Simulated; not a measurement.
# (110) slab of rocksalt CaS, 13.9 Å thick as cut, bare faces

Wanted: surface relaxation, gap and band-edge positions (PBEsol, HSE06 and r²SCAN).

Method: density functional theory, PAW datasets, plane waves.

**1. Starting point**

16 atoms (8 S, 8 Ca); a = 3.983 Å, b = 5.633 Å, c = 26.942 Å, α = 90.00°, β = 90.00°, γ = 90.00°. All atoms were shaken off their sites by about 0.02 Å along each axis.

Steps to follow: (2) PBEsol relaxation at a 6×4×1 mesh, on 1 × NVIDIA GB200 with 8 threads of Arm Neoverse-V2; (3) HSE06 single point at a 4×3×1 mesh, on 1 × NVIDIA GB200 with 8 threads of Arm Neoverse-V2; (4) r²SCAN single point at a 4×3×1 mesh, on 1 × NVIDIA GB200 with 8 threads of Arm Neoverse-V2.

Coordinates:

```
CELL_PARAMETERS angstrom
2.81661 -2.81661 0.00000
0.00000 0.00000 5.63322
-19.05052 -19.05052 0.00000
ATOMIC_POSITIONS crystal
S 0.50354 0.00220 0.75961
S 0.50164 0.99772 0.46276
S 0.50909 0.00087 0.61000
S 0.49011 0.99981 0.31454
S 0.99689 0.50158 0.53848
S 0.00122 0.49836 0.24079
S 0.99243 0.49383 0.68473
S 0.01247 0.49987 0.39051
Ca 0.99893 0.00014 0.53693
Ca 0.00648 0.01039 0.24066
Ca 0.99470 0.00040 0.68517
Ca 0.00131 0.00241 0.39054
Ca 0.49229 0.50010 0.75768
Ca 0.50057 0.50037 0.46304
Ca 0.50041 0.49983 0.61265
Ca 0.49588 0.50305 0.31505
```

**2. Relaxing the atoms with PBEsol**

File in.yaml:

```yaml
crystal:
  lattice:
    - [2.816609, -2.816609, 0.000000]
    - [0.000000, 0.000000, 5.633219]
    - [-19.050521, -19.050521, 0.000000]
  atoms:
    - { symbol: S, position: [0.503537, 0.002203, 0.759610] }
    - { symbol: S, position: [0.501635, 0.997716, 0.462759] }
    - { symbol: S, position: [0.509090, 0.000873, 0.610001] }
    - { symbol: S, position: [0.490108, 0.999809, 0.314538] }
    - { symbol: S, position: [0.996888, 0.501579, 0.538482] }
    - { symbol: S, position: [0.001224, 0.498360, 0.240793] }
    - { symbol: S, position: [0.992435, 0.493831, 0.684732] }
    - { symbol: S, position: [0.012470, 0.499870, 0.390510] }
    - { symbol: Ca, position: [0.998927, 0.000135, 0.536933] }
    - { symbol: Ca, position: [0.006480, 0.010392, 0.240655] }
    - { symbol: Ca, position: [0.994700, 0.000401, 0.685173] }
    - { symbol: Ca, position: [0.001313, 0.002414, 0.390538] }
    - { symbol: Ca, position: [0.492289, 0.500099, 0.757683] }
    - { symbol: Ca, position: [0.500568, 0.500366, 0.463040] }
    - { symbol: Ca, position: [0.500414, 0.499825, 0.612647] }
    - { symbol: Ca, position: [0.495883, 0.503051, 0.315050] }
kpoints:
  mp_grid: { grid: [6, 4, 1] }
hamiltonian:
  xc: pbesol
scf:
  occupations: { method: fermi_dirac, width: 0.01 }
relax:
  f_tol: 0.03
  max_steps: 80
  escape_saddle: false
  adjacent_minimum: "off"
output:
  forces: true
  eigenvalues: true
  populations: true
```

Run with:

```
$ dft run in.yaml --threads 8 --pin off --max-ram 118750MiB --runs-dir r --events-out ev --progress --plain --backend cuda --devices 0, --max-vram 170GiB
```

Only the run's report was kept, not its log:

```csv
item,value
plane waves,11857
k points,14
bands,80
electrons,128
SCF iterations of the last step,3
free energy (eV),-21461.5888
E at zero smearing (eV),-21461.5888
Fermi energy (eV),3.094
largest force (eV/Å),0.022 on atom 12
```

Run time: 3.4 s. Hardware: 1 × NVIDIA GB200 with 8 threads of Arm Neoverse-V2, shared host; peak host memory 1.8 GiB.

Step by step:

```csv
accepted step,energy change (eV),largest force component (eV/Å),SCF cycles
1,0.000,0.733,6
2,-0.219,0.161,6
3,-0.235,0.121,8
4,-0.240,0.021,5
5,-0.240,0.021,3
```

Largest shifts, less the median shift:

```csv
atom,shift (Å),dx,dy,dz
Ca10,0.204,-0.156,-0.121,-0.049
Ca13,0.150,0.123,0.085,-0.001
Ca15,0.090,0.062,0.065,0.002
Ca11,0.089,-0.048,-0.075,-0.002
Ca16,0.089,0.073,0.050,-0.013
S8,0.062,-0.006,0.062,0.004
S7,0.046,0.014,-0.026,0.036
S3,0.046,-0.046,0.005,-0.004
```

Bonds in the relaxed cell, counted within a distance cut:

```csv
pair,count,mean (Å),spread (Å),least,most
Ca–S,44,2.806,0.049,2.690,2.884
```

Spacing of the frontier levels at a 6×4×1 mesh: 1.88 eV (2.158 to 4.036 eV).

The top filled level lies 4.45 eV and the lowest empty level 2.57 eV below the vacuum level.

**3. HSE06 single point**

File in.yaml:

```yaml
crystal:
  lattice:
    - [2.816609, -2.816609, 0.000000]
    - [0.000000, 0.000000, 5.633219]
    - [-19.050521, -19.050521, 0.000000]
  atoms:
    - { symbol: S, position: [0.499706, 0.000415, 0.758841] }
    - { symbol: S, position: [0.500145, 0.000679, 0.463438] }
    - { symbol: S, position: [0.500037, 0.000478, 0.611180] }
    - { symbol: S, position: [0.499999, 0.000679, 0.315221] }
    - { symbol: S, position: [0.000023, 0.500583, 0.536985] }
    - { symbol: S, position: [0.999869, 0.500420, 0.241596] }
    - { symbol: S, position: [0.999444, 0.500423, 0.685162] }
    - { symbol: S, position: [0.000355, 0.500783, 0.389145] }
    - { symbol: Ca, position: [0.999968, 0.000594, 0.538111] }
    - { symbol: Ca, position: [0.000182, 0.002022, 0.248039] }
    - { symbol: Ca, position: [0.999453, 0.000407, 0.688514] }
    - { symbol: Ca, position: [0.000040, 0.000887, 0.391067] }
    - { symbol: Ca, position: [0.499051, 0.500281, 0.752314] }
    - { symbol: Ca, position: [0.500130, 0.500740, 0.462199] }
    - { symbol: Ca, position: [0.499766, 0.500507, 0.609403] }
    - { symbol: Ca, position: [0.499795, 0.501023, 0.311931] }
kpoints:
  mp_grid: { grid: [4, 3, 1] }
hamiltonian:
  xc: hse06
scf:
  occupations: { method: fermi_dirac, width: 0.01 }
output:
  forces: true
  eigenvalues: true
  populations: true
  eigenstates: { kpoints: [[0, 0, 0]], e_range: [-4.0, 4.0], localisation: true }
```

Run with:

```
$ dft run in.yaml --threads 8 --pin off --max-ram 118750MiB --runs-dir r --events-out ev --progress --plain --backend cuda --devices 0, --max-vram 170GiB
```

The log of this run was not kept. Its report gave:

```csv
item,value
plane waves,11857
k points,7
bands,80
electrons,128
SCF iterations,18
outer exchange loops,2
free energy (eV),-21795.5510
E at zero smearing (eV),-21795.5510
Fermi energy (eV),3.133
largest force (eV/Å),0.171 on atom 6
```

Run time: 9.3 s. Hardware: 1 × NVIDIA GB200 with 8 threads of Arm Neoverse-V2, shared host; peak host memory 2.8 GiB.

At a 4×3×1 mesh the filled levels end at 1.631 eV and the empty ones begin at 4.640 eV, a spacing of 3.01 eV.

On these atoms HSE06 leaves forces up to 0.17 eV/Å (on S6), as they were relaxed at another level of theory (and may have been on other k points).

Planar mean of the electrostatic potential energy along c, from the vacuum level:

| z (Å) | v (eV) |
| --- | --- |
| 0.00 | 0.00 |
| 0.42 | 0.00 |
| 0.84 | 0.00 |
| 1.40 | 0.00 |
| 1.82 | 0.00 |
| 2.25 | 0.00 |
| 2.67 | 0.00 |
| 3.23 | 0.00 |
| 3.65 | -0.01 |
| 4.07 | -0.04 |
| 4.49 | -0.12 |
| 5.05 | -0.51 |
| 5.47 | -1.55 |
| 5.89 | -4.95 |
| 6.31 | -9.76 |
| 6.88 | -10.43 |
| 7.30 | -6.01 |
| 7.72 | -5.79 |
| 8.14 | -10.28 |
| 8.70 | -10.32 |
| 9.12 | -5.75 |
| 9.54 | -3.61 |
| 9.96 | -7.26 |
| 10.38 | -11.08 |
| 10.94 | -8.86 |
| 11.37 | -4.51 |
| 11.79 | -5.90 |
| 12.21 | -10.52 |
| 12.77 | -10.06 |
| 13.19 | -5.31 |
| 13.61 | -4.15 |
| 14.03 | -8.54 |
| 14.59 | -11.26 |
| 15.01 | -7.68 |
| 15.44 | -4.21 |
| 15.86 | -7.00 |
| 16.42 | -11.36 |
| 16.84 | -9.06 |
| 17.26 | -4.32 |
| 17.68 | -4.30 |
| 18.10 | -8.95 |
| 18.66 | -11.19 |
| 19.08 | -7.36 |
| 19.50 | -5.11 |
| 19.93 | -9.02 |
| 20.49 | -10.78 |
| 20.91 | -6.87 |
| 21.33 | -2.34 |
| 21.75 | -0.76 |
| 22.31 | -0.18 |
| 22.73 | -0.06 |
| 23.15 | -0.02 |
| 23.57 | -0.01 |
| 24.14 | 0.00 |
| 24.56 | 0.00 |
| 24.98 | 0.00 |
| 25.40 | 0.00 |
| 25.96 | 0.00 |
| 26.38 | 0.00 |
| 26.80 | 0.00 |

The top filled level lies 5.00 eV and the lowest empty level 1.99 eV below the vacuum level.

**4. Single point with r²SCAN**

in.yaml, as its differences from that of step 3:

```diff
@@ -25,3 +25,3 @@
 hamiltonian:
-  xc: hse06
+  xc: r2scan
 scf:
```

Run with:

```
$ dft run in.yaml --threads 8 --pin off --max-ram 118750MiB --runs-dir r --events-out ev --progress --plain --backend cuda --devices 0, --max-vram 170GiB
```

From the report of the run (the log itself wasn't saved):

```csv
item,value
plane waves,15369
k points,7
bands,80
electrons,128
SCF iterations,7
free energy (eV),-21856.2454
E at zero smearing (eV),-21856.2454
Fermi energy (eV),3.215
largest force (eV/Å),0.183 on atom 13
```

Wall time 2.6 s (1 × NVIDIA GB200 with 8 threads of Arm Neoverse-V2, shared host); peak host memory 2.6 GiB.

Spacing of the frontier levels at a 4×3×1 mesh: 2.36 eV (2.036 to 4.400 eV).

The largest force by r²SCAN is 0.18 eV/Å, on Ca13: the geometry is not this level's minimum.

The top filled level lies 4.61 eV and the lowest empty level 2.25 eV below the vacuum level.

**5. Results**

```
             level         time  k points  top filled to lowest empty (eV)  top filled below vacuum (eV)
PBEsol, relaxation  3.4 s (GPU)     6×4×1                             1.88                          4.45
             HSE06  9.3 s (GPU)     4×3×1                             3.01                          5.00
            r²SCAN  2.6 s (GPU)     4×3×1                             2.36                          4.61
```

```
     quantity                             value
   relaxation  5 recorded steps, 0.24 eV gained
largest shift                     0.20 Å (Ca10)
   mean bonds                      Ca–S 2.806 Å
```

Relaxation gains 0.24 eV, with shifts up to 0.20 Å (Ca10). At the same k points, r²SCAN gives a spacing 0.64 eV smaller than the 3.01 eV of HSE06. The relaxation ran on other k points, so part of any difference from the later rows can come from the mesh. Exact exchange costs time: HSE06 ran about 3.6 times as long as r²SCAN on the same kind of device.
